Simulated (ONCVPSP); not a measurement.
# Curium: generating and testing an ONCV potential

Task: generate the file, and judge it by its errors in other configurations, its logarithmic derivatives, its ghosts and its cutoff.

Program: ONCVPSP 4.0.1. Reference atom: PBE, scalar-relativistic, spherical and spin-unpolarised. All values are calculated.

## 1. The atom and the settings

Typed settings, in words:

```
element                 : curium (Cm, Z = 96)
type                    : optimised norm-conserving Vanderbilt (ONCV)
frozen core             : [Xe] 4f14 5d10
valence charge          : 18
reference configuration : 5f7 6s2 6p6 6d1 7s1 (charge +1)
partial waves           : 6s+7s: rc 2.35 bohr, ncon 4, nbas 8, qcut 5.1 1/bohr, 2 projectors; 6p: rc 2.45 bohr, ncon 4, nbas 8, qcut 5.6 1/bohr, 2 projectors, debl 1.9 Ha; 6d: rc 2.55 bohr, ncon 4, nbas 8, qcut 3.7 1/bohr, 2 projectors, debl 3.6 Ha; 5f: rc 1.10 bohr, ncon 5, nbas 8, qcut 10.4 1/bohr, 2 projectors, debl 0.8 Ha
local potential         : polynomial inside 1.05 bohr (lpopt 5, dvloc0 0 Ha)
core correction         : polynomial model core, fcfact 0.4
```

The outer shells as boxes (Hund's rule for the drawing; the calculation is spin-unpolarised):

```
[Xe] core
4f [↑↓][↑↓][↑↓][↑↓][↑↓][↑↓][↑↓]
5d [↑↓][↑↓][↑↓][↑↓][↑↓]
5f [↑ ][↑ ][↑ ][↑ ][↑ ][↑ ][↑ ]
6s [↑↓]
6p [↑↓][↑↓][↑↓]
6d [↑ ][  ][  ][  ][  ]
7s [↑ ]
```

## 2. The generation run

Contents of Cm.dat:

```
# ATOM AND REFERENCE CONFIGURATION
# atsym  z   nc   nv     iexc    psfile
  Cm 96.00   13    5        4      upf
#
#   n    l    f
    1    0    2.00
    2    0    2.00
    2    1    6.00
    3    0    2.00
    3    1    6.00
    3    2   10.00
    4    0    2.00
    4    1    6.00
    4    2   10.00
    4    3   14.00
    5    0    2.00
    5    1    6.00
    5    2   10.00
    5    3    7.00
    6    0    2.00
    6    1    6.00
    6    2    1.00
    7    0    1.00
#
# PSEUDOPOTENTIAL AND OPTIMIZATION
# lmax
    3
#
#   l,   rc,      ep,       ncon, nbas, qcut
    0    2.35    0.00    4    8    5.10
    1    2.45    0.00    4    8    5.60
    2    2.55    0.00    4    8    3.70
    3    1.10    0.00    5    8   10.40
#
# LOCAL POTENTIAL
# lloc, lpopt,  rc(5),   dvloc0
    4    5    1.05    0.00
#
# VANDERBILT-KLEINMAN-BYLANDER PROJECTORs
# l, nproj, debl
    0    2    3.50
    1    2    1.90
    2    2    3.60
    3    2    0.80
#
# MODEL CORE CHARGE
# icmod, fcfact, rcfact
    1    0.40    0.00
#
# LOG DERIVATIVE ANALYSIS
# epsh1, epsh2, depsh
   -4.00    5.00    0.02
#
# OUTPUT GRID
# rlmax, drl
    6.00    0.01
#
# TEST CONFIGURATIONS
# ncnf
    4
# nvcnf
#   n    l    f
    5
    5    3    7.00
    6    0    2.00
    6    1    6.00
    6    2    1.00
    7    0    2.00
#
    5
    5    3    7.00
    6    0    2.00
    6    1    6.00
    6    2    1.00
    7    0    0.00
#
    5
    5    3    7.00
    6    0    2.00
    6    1    6.00
    6    2    0.00
    7    0    0.00
#
    6
    5    3    7.00
    6    0    2.00
    6    1    6.00
    6    2    1.00
    7    0    1.00
    7    1    1.00
#
```

On the command line:

```bash
oncvpsp.x < Cm.dat > Cm.out
```

What the program wrote to Cm.out (without the consistency checks and plot data):

```text
ONCVPSP  (Optimized Norm-Conservinng Vanderbilt PSeudopotential)
scalar-relativistic version 4.0.1

#   n    l    f        energy (Ha)
    1    0    2.00    -4.7403817E+03
    2    0    2.00    -9.0133230E+02
    2    1    6.00    -7.3612279E+02
    3    0    2.00    -2.3095495E+02
    3    1    6.00    -1.8560323E+02
    3    2   10.00    -1.4906846E+02
    4    0    2.00    -6.0590988E+01
    4    1    6.00    -4.5817679E+01
    4    2   10.00    -3.1922299E+01
    4    3   14.00    -1.7519504E+01
    5    0    2.00    -1.3991984E+01
    5    1    6.00    -9.3310496E+00
    5    2   10.00    -4.6841393E+00
    5    3    7.00    -4.8560175E-01
    6    0    2.00    -2.2963686E+00
    6    1    6.00    -1.1898609E+00
    6    2    1.00    -2.8776700E-01
    7    0    1.00    -3.6333840E-01

Reference configufation results
  iterations    30
  all-electron total energy (Ha)   -3.12253936D+04

Begin loop to  construct optimized pseudo wave functions
and semi-local pseudopoentials for all angular momenta

Calculating optimized projector #   1

 for l=   0

    Fraction of norm inside rc  0.978016
    Optimizing pswf for qcut=   5.10 a_B^-1,  ecut=  13.00 Ha
    Residual kinetic energy error=  5.16D-06 Ha

    Energy error per electron        Cutoff
         Ha          eV             Ha
         0.01000     0.27211        5.97
         0.00100     0.02721        8.90
         0.00010     0.00272       10.82
         0.00001     0.00027       12.42

Calculating optimized projector #   2

 for l=   0

    Fraction of norm inside rc  0.125851
    Optimizing pswf for qcut=   5.10 a_B^-1,  ecut=  13.00 Ha
    Residual kinetic energy error=  1.55D-05 Ha

    Energy error per electron        Cutoff
         Ha          eV             Ha
         0.01000     0.27211        4.64
         0.00100     0.02721        8.99
         0.00010     0.00272       11.29
         0.00001     0.00027       15.03

   Wellstate for l =  1  n =  8
     eigenvalue =   0.7101
     asymptotic potential =   1.2101
     half-point radius =  5.0588

Calculating optimized projector #   1

 for l=   1

    Fraction of norm inside rc  0.907283
    Optimizing pswf for qcut=   5.61 a_B^-1,  ecut=  15.71 Ha
    Residual kinetic energy error=  7.31D-07 Ha

    Energy error per electron        Cutoff
         Ha          eV             Ha
         0.01000     0.27211        4.20
         0.00100     0.02721        8.62
         0.00010     0.00272       11.76
         0.00001     0.00027       13.69

Calculating optimized projector #   2

 for l=   1

    Fraction of norm inside rc  0.118615
    Optimizing pswf for qcut=   5.61 a_B^-1,  ecut=  15.71 Ha
    Residual kinetic energy error=  5.88D-06 Ha

    Energy error per electron        Cutoff
         Ha          eV             Ha
         0.01000     0.27211        4.21
         0.00100     0.02721        9.94
         0.00010     0.00272       12.99
         0.00001     0.00027       15.12

   Wellstate for l =  2  n =  9
     eigenvalue =   3.3122
     asymptotic potential =   3.8122
     half-point radius =  4.3391

Calculating optimized projector #   1

 for l=   2

    Fraction of norm inside rc  0.476752
    Optimizing pswf for qcut=   3.69 a_B^-1,  ecut=   6.82 Ha
    Residual kinetic energy error=  1.16D-04 Ha

    Energy error per electron        Cutoff
         Ha          eV             Ha
         0.01000     0.27211        4.14
         0.00100     0.02721        5.59
         0.00010     0.00272        7.21
         0.00001     0.00027       12.26

Calculating optimized projector #   2

 for l=   2

    Fraction of norm inside rc  0.155400
    Optimizing pswf for qcut=   3.69 a_B^-1,  ecut=   6.82 Ha
    Residual kinetic energy error=  7.95D-03 Ha

    Energy error per electron        Cutoff
         Ha          eV             Ha
         0.01000     0.27211        6.78
         0.00100     0.02721        7.86
         0.00010     0.00272       18.34
         0.00001     0.00027       44.19

   Wellstate for l =  3  n =  6
     eigenvalue =   0.3144
     asymptotic potential =   0.8144
     half-point radius =  5.4587

Calculating optimized projector #   1

 for l=   3

    Fraction of norm inside rc  0.491330
    Optimizing pswf for qcut=  10.41 a_B^-1,  ecut=  54.14 Ha
    Residual kinetic energy error=  1.51D-02 Ha

    Energy error per electron        Cutoff
         Ha          eV             Ha
         0.01000     0.27211       57.79
         0.00100     0.02721      170.48
         0.00010     0.00272      206.45
         0.00001     0.00027      227.65

Calculating optimized projector #   2

 for l=   3

    Fraction of norm inside rc  0.035227
    Optimizing pswf for qcut=  10.41 a_B^-1,  ecut=  54.14 Ha
    Residual kinetic energy error=  1.35D-03 Ha

    Energy error per electron        Cutoff
         Ha          eV             Ha
         0.01000     0.27211       41.35
         0.00100     0.02721       56.09
         0.00010     0.00272       93.47
         0.00001     0.00027      243.19

Construct Vanderbilt / Kleinmman-Bylander projectors

B matrix Hermiticity error, ll=   0
   1   2    2.3743E-04

  Orthonormal projector coefficients  1.7149E+01  1.3446E+00

B matrix Hermiticity error, ll=   1
   1   2   -1.9249E-04

  Orthonormal projector coefficients  1.2251E+01  9.1566E-01

B matrix Hermiticity error, ll=   2
   1   2    1.8105E-04

[... 49 lines left out ...]
   -2.556887D-03
   -1.643185D-03   -1.380949D-03   -2.580344D-03   -3.208967D-03
   -1.642523D-03

rms 2nd derivative error    1.297161E-03

Pseudoatom total energy  -97.297743

Diagnostic tests using Vanderbilt-Kleinman-Bylander pseudopotentials
  1 or more projectors used as specified by nproj input data

   l    rcore       rmatch      e in        delta e   norm test  slope test

   0   2.3577774   2.4293646  -2.2963686   0.0000014   1.0001870   1.0001744
   0   2.3577774   2.4293646  -0.3633384   0.0000013   1.0000273   1.0000220

   1   2.4586045   2.5332530  -1.1898609   0.0000002   1.0001262   1.0001290
   1   2.4586045   2.5332530   0.7101391   0.0000160   1.0001649   1.0001649

   2   2.5637432   2.6415840  -0.2877670   0.0000003   1.0000166   1.0000191
   2   2.5637432   2.6415840   3.3122330   0.0000461   0.9999635   0.9999635

   3   1.1029587   1.1364469  -0.4856017   0.0002600   1.0003015   1.0005877
   3   1.1029587   1.1364469   0.3143982   0.0004204   1.0004070   1.0004070

 Testing for bound ghosts
   n   l    E NL Schr. Eq   E Basis Diag.   E Cutoff

       0                      -10.092402     47.76  WARNING - GHOST(-)
   1   0       -2.296367       -2.296364     47.76
   2   0       -0.363337       -0.355490     47.76

       1                       -3.343968     50.33  WARNING - GHOST(-)
   2   1       -1.189861       -1.189855     50.33

   3   2       -0.287767       -0.286065     52.31

       3                       -9.179612    318.90  WARNING - GHOST(-)
   4   3       -0.485342       -0.470140    318.90

 Testing for highly-localized positive-energy ghosts
       l    <radius>/rc     E Basis Diag.   E Cutoff

       2        0.244942        2.765078     52.31  WARNING - GHOST(+)

       3        0.901218       90.074206    318.90  WARNING - GHOST(+)

Test configuration 0

   n   l     f        eae           eps        diff
   1   0  2.0000-4740.38169311
   2   0  2.0000 -901.33230017
   2   1  6.0000 -736.12279464
   3   0  2.0000 -230.95495246
   3   1  6.0000 -185.60323064
   3   2 10.0000 -149.06846491
   4   0  2.0000  -60.59098764
   4   1  6.0000  -45.81767896
   4   2 10.0000  -31.92229946
   4   3 14.0000  -17.51950372
   5   0  2.0000  -13.99198447
   5   1  6.0000   -9.33104959
   5   2 10.0000   -4.68413929
   5   3  7.0000   -0.48560175   -0.48534171    2.60D-04
   6   0  2.0000   -2.29636862   -2.29636725    1.37D-06
   6   1  6.0000   -1.18986085   -1.18986065    2.04D-07
   6   2  1.0000   -0.28776700   -0.28776671    2.90D-07
   7   0  1.0000   -0.36333840   -0.36333712    1.28D-06

    Total energies and differences
      AE_ref= -3.12253936D+04  AE_tst= -3.12253936D+04  dif=  0.00D+00
      PS_ref= -9.72977434D+01  PS_tst= -9.72977434D+01  dif=  2.84D-14
      PSP excitation error= -2.84D-14

Test configuration 1

   n   l     f        eae           eps        diff
   1   0  2.0000-4740.14456048
   2   0  2.0000 -901.09617575
   2   1  6.0000 -735.88666350
   3   0  2.0000 -230.71916130
   3   1  6.0000 -185.36743884
   3   2 10.0000 -148.83270103
   4   0  2.0000  -60.35510509
   4   1  6.0000  -45.58179679
   4   2 10.0000  -31.68643659
   4   3 14.0000  -17.28367390
   5   0  2.0000  -13.75614870
   5   1  6.0000   -9.09517914
   5   2 10.0000   -4.44826456
   5   3  7.0000   -0.24988151   -0.24905039    8.31D-04
   6   0  2.0000   -2.05989006   -2.05943613    4.54D-04
   6   1  6.0000   -0.95364642   -0.95386536   -2.19D-04
   6   2  1.0000   -0.07374954   -0.07388700   -1.37D-04
   7   0  2.0000   -0.16635620   -0.16630598    5.02D-05

    Total energies and differences
      AE_ref= -3.12253936D+04  AE_tst= -3.12256561D+04  dif= -2.62D-01
      PS_ref= -9.72977434D+01  PS_tst= -9.75603343D+01  dif= -2.63D-01
      PSP excitation error=  1.30D-04

Test configuration 2

   n   l     f        eae           eps        diff
   1   0  2.0000-4740.65808961
   2   0  2.0000 -901.60723908
   2   1  6.0000 -736.39774501
   3   0  2.0000 -231.22917734
   3   1  6.0000 -185.87745222
   3   2 10.0000 -149.34267322
   4   0  2.0000  -60.86531688
   4   1  6.0000  -46.09200579
   4   2 10.0000  -32.19659781
   4   3 14.0000  -17.79373307
   5   0  2.0000  -14.26617465
   5   1  6.0000   -9.60530148
   5   2 10.0000   -4.95844782
   5   3  7.0000   -0.75912381   -0.75962034   -4.97D-04
   6   0  2.0000   -2.57127841   -2.57180088   -5.22D-04
   6   1  6.0000   -1.46269050   -1.46238468    3.06D-04
   6   2  1.0000   -0.53375787   -0.53352745    2.30D-04

    Total energies and differences
      AE_ref= -3.12253936D+04  AE_tst= -3.12249220D+04  dif=  4.72D-01
      PS_ref= -9.72977434D+01  PS_tst= -9.68258821D+01  dif=  4.72D-01
      PSP excitation error= -2.97D-04

Test configuration 3

   n   l     f        eae           eps        diff
   1   0  2.0000-4741.03143186
   2   0  2.0000 -901.98129362
   2   1  6.0000 -736.77184659
   3   0  2.0000 -231.60077760
   3   1  6.0000 -186.24901229
   3   2 10.0000 -149.71455155
   4   0  2.0000  -61.23661601
   4   1  6.0000  -46.46330931
   4   2 10.0000  -32.56791881
   4   3 14.0000  -18.16482413
   5   0  2.0000  -14.63696969
   5   1  6.0000   -9.97636919
   5   2 10.0000   -5.33037567
   5   3  7.0000   -1.12826097   -1.12684781    1.41D-03
   6   0  2.0000   -2.94370666   -2.94174966    1.96D-03
   6   1  6.0000   -1.82475863   -1.82460344    1.55D-04

    Total energies and differences
      AE_ref= -3.12253936D+04  AE_tst= -3.12242335D+04  dif=  1.16D+00
      PS_ref= -9.72977434D+01  PS_tst= -9.61369557D+01  dif=  1.16D+00
      PSP excitation error= -6.73D-04

Test configuration 4

   n   l     f        eae           eps        diff
   1   0  2.0000-4740.20273676
   2   0  2.0000 -901.15378877
   2   1  6.0000 -735.94425934
   3   0  2.0000 -230.77660158
   3   1  6.0000 -185.42487733
   3   2 10.0000 -148.89012840
   4   0  2.0000  -60.41266205
   4   1  6.0000  -45.63935603
   4   2 10.0000  -31.74398602
   4   3 14.0000  -17.34119891
   5   0  2.0000  -13.81374842
   5   1  6.0000   -9.15280978
   5   2 10.0000   -4.50593079
   5   3  7.0000   -0.30751632   -0.30711554    4.01D-04
   6   0  2.0000   -2.11841371   -2.11822160    1.92D-04
   6   1  6.0000   -1.01158939   -1.01152248    6.69D-05
   6   2  1.0000   -0.11747805   -0.11750727   -2.92D-05
   7   0  1.0000   -0.20174749   -0.20174281    4.67D-06
   7   1  1.0000   -0.06649317   -0.06649021    2.96D-06

    Total energies and differences
      AE_ref= -3.12253936D+04  AE_tst= -3.12255257D+04  dif= -1.32D-01
      PS_ref= -9.72977434D+01  PS_tst= -9.74299170D+01  dif= -1.32D-01
      PSP excitation error=  8.22D-05
```

Run time: 6.8 s. Hardware: 1 thread, shared host.

All-electron and pseudo partial waves u(r) = r·R(r), from the program's wave files:

```
r (bohr)    6s AE   6s PS    5f AE   5f PS
   0.128  -0.1872  0.1317  -0.3168  0.0068
   0.255   0.3775  0.2624  -0.4654  0.0673
   0.382  -0.2790  0.3921  -0.0715  0.2212
   0.510  -0.5845  0.5191   0.4042  0.5106
   0.638  -0.2970  0.6376   0.7411  0.8093
   0.765   0.1954  0.7410   0.9154  0.9476
   0.893   0.6281  0.8245   0.9717  0.9757
   1.020   0.9029  0.8810   0.9550  0.9547
   1.148   1.0297  0.9076   0.8991  0.8989
   1.275   1.0445  0.9027   0.8259  0.8257
   1.402   0.9886  0.8685   0.7471  0.7469
   1.530   0.8931  0.8091   0.6685  0.6684
   1.658   0.7809  0.7312   0.5944  0.5943
   1.785   0.6677  0.6430   0.5269  0.5268
   1.912   0.5610  0.5512   0.4659  0.4659
   2.040   0.4642  0.4615   0.4111  0.4110
   2.168   0.3801  0.3797   0.3625  0.3624
   2.295   0.3090  0.3089   0.3199  0.3199
   2.422   0.2495  0.2495   0.2824  0.2824
   2.550   0.2000  0.1999   0.2492  0.2492
   2.678   0.1595  0.1595   0.2201  0.2201
   2.805   0.1270  0.1270   0.1947  0.1947
   2.932   0.1008  0.1007   0.1724  0.1724
   3.060   0.0796  0.0796   0.1526  0.1526
   3.188   0.0627  0.0627   0.1352  0.1352
   3.315   0.0494  0.0494   0.1199  0.1199
```

Densities times 4π (e/bohr³); a dash where the program caps the true core:

```
r (bohr)  pseudo valence  true core  model core
   0.128           2.337          –       89.15
   0.382           5.238          –       81.14
   0.638           14.96          –       54.45
   0.893           12.53      26.74       22.68
   1.148            8.24      5.249       5.243
   1.402           5.099     0.9417      0.9417
   1.658           2.972     0.1641      0.1641
   1.912           1.636    0.02909     0.02909
   2.168          0.8666   0.005162    0.005162
   2.422          0.4676  0.0009412   0.0009412
   2.678          0.2644  0.0001712   0.0001712
   2.932          0.1598  3.193e-05   3.193e-05
   3.188          0.1018    5.9e-06     5.9e-06
```

## 3. Transferability, from the output's test configurations

Excitation and ionisation energies from 5f7 6s2 6p6 6d1 7s1, with the error of the potential.

```tsv
valence configuration	charge	ΔE all-electron (eV)	error AE − PS (meV)
5f7 6s2 6p6 6d1 7s2	0	-7.142	+3.5
5f7 6s2 6p6 6d1 7s0	+2	12.832	-8.1
5f7 6s2 6p6 6d0 7s0	+3	31.568	-18
5f7 6s2 6p6 6d1 7s1 7p1	0	-3.594	+2.2
```

## 4. Logarithmic derivatives

Taken from the files of the generation run. The phase is arctan(r·R′/R) of the radial function R, unwrapped, with energies in Ha. A pole is an energy at which the radial function vanishes at the test radius. The pseudo phase is shifted by a multiple of π to meet the all-electron one at the reference energy. Levels narrower than the energy grid can be missing from the poles. Where the grid stepped over a known ghost or core level, its pole and its step of π were put in at the level's energy. The last column is the largest difference on the grid between −0.5 and +0.5 Ha.

| channel | radius (bohr) | reference (Ha) | poles AE | poles PS | window around the reference with phases within 0.05 rad (Ha) | largest difference near zero (rad) |
| --- | --- | --- | --- | --- | --- | --- |
| s | 2.39 | -0.36 | -2.17, 2.62 | -2.17, 2.48 | below 3.4 | 0.002 |
| p | 2.49 | -1.19 | -0.89, 3.53 | -3.34, -0.89, 3.48 | above -3.3 | 0.000 |
| d | 2.59 | -0.29 | 0.52, 4.75 | 0.51, 4.76 | below 1.9 | 0.001 |
| f | 1.12 | -0.49 | 3.38 | 3.39 | the whole range | 0.000 |

Phases (rad) along the scan:

```
E (Ha)    s AE    s PS    p AE    p PS
 -3.98   1.347   1.347   1.376   4.518
 -3.50   1.309   1.309   1.353   4.494
 -3.02   1.228   1.228   1.320   1.320
 -2.54   0.599   0.598   1.264   1.264
 -2.06  -1.651  -1.651   1.135   1.136
 -1.58  -1.813  -1.813   0.419   0.419
 -1.10  -1.948  -1.948  -1.418  -1.418
 -0.62  -2.204  -2.204  -1.683  -1.683
 -0.14  -2.979  -2.979  -1.844  -1.844
  0.34  -4.041  -4.042  -2.120  -2.120
  0.82  -4.405  -4.407  -3.097  -3.097
  1.30  -4.548  -4.552  -4.177  -4.178
  1.78  -4.627  -4.632  -4.463  -4.463
  2.26  -4.680  -4.689  -4.577  -4.578
  2.74  -4.723  -4.740  -4.642  -4.643
  3.22  -4.762  -4.800  -4.687  -4.690
  3.70  -4.806  -4.920  -4.725  -4.730
  4.18  -4.865  -6.037  -4.762  -4.772
  4.66  -4.967  -7.667  -4.805  -4.827
```

## 5. Plane-wave cutoff and ghosts

Read off the output, the cutoffs (Ha) at which the residual kinetic energy of the hardest occupied pseudo-wave falls to 1 and 0.1 mHa per electron: 170 Ha and 206 Ha.

The program's own ghost test: GHOST(-) flagged for s at -274.6 eV, p at -91.0 eV, f at -249.8 eV; GHOST(+) flagged for d at 75.2 eV, f at 2451.0 eV.

Cutoff (Ha) at which the first wave of each channel reaches a given error (Ha per electron):

```
  error     s     p     d      f
1.0e-02   6.0   4.2   4.1   57.8
3.2e-03   7.7   5.4   4.9   99.3
1.0e-03   8.9   8.6   5.6  170.5
3.2e-04  10.1  10.5   6.4  192.2
1.0e-04  10.8  11.8   7.2  206.5
3.2e-05  11.6  12.9   8.6  218.1
1.0e-05  12.4  13.7  12.3  227.7
```

## 6. What came out

```
                                                quantity                                             value
  cutoffs for 1 and 0.1 mHa per electron, occupied waves                                 170 Ha and 206 Ha
                                            bound ghosts  s at -274.63 eV, p at -90.99 eV, f at -249.79 eV
                                          GHOST(+) flags                          d at 75 eV, f at 2451 eV
                            largest test error (AE − PS)                  -18 meV, for 5f7 6s2 6p6 6d0 7s0
largest phase difference near zero energy, channels read                                         0.002 rad
 rms error of d²Exc/dn², without and with the model core                                 4.34 and 1.30 mHa
```

A bound ghost (s, p, f) makes it unfit for use: electrons can fall into a state that the atom doesn't have. The worst unpolarised test, 5f7 6s2 6p6 6d0 7s0, is off by 18 meV on 31.6 eV; by total energies transferability rates as good. Atomic tests can pass in spite of a ghost, since they solve only for the levels asked. It counts as very hard, with 170 Ha needed at the looser tolerance. At the looser tolerance the 5f wave is the slowest; 7s needs 9 Ha. Near zero energy the phases of the channels with partial waves agree within 0.002 rad. The pseudo curves have a pole with no partner nearby in the atom's: p at -3.34 Ha. The program also flags highly localised states, GHOST(+) (d, f). All of this concerns the isolated atom, not yet a solid.
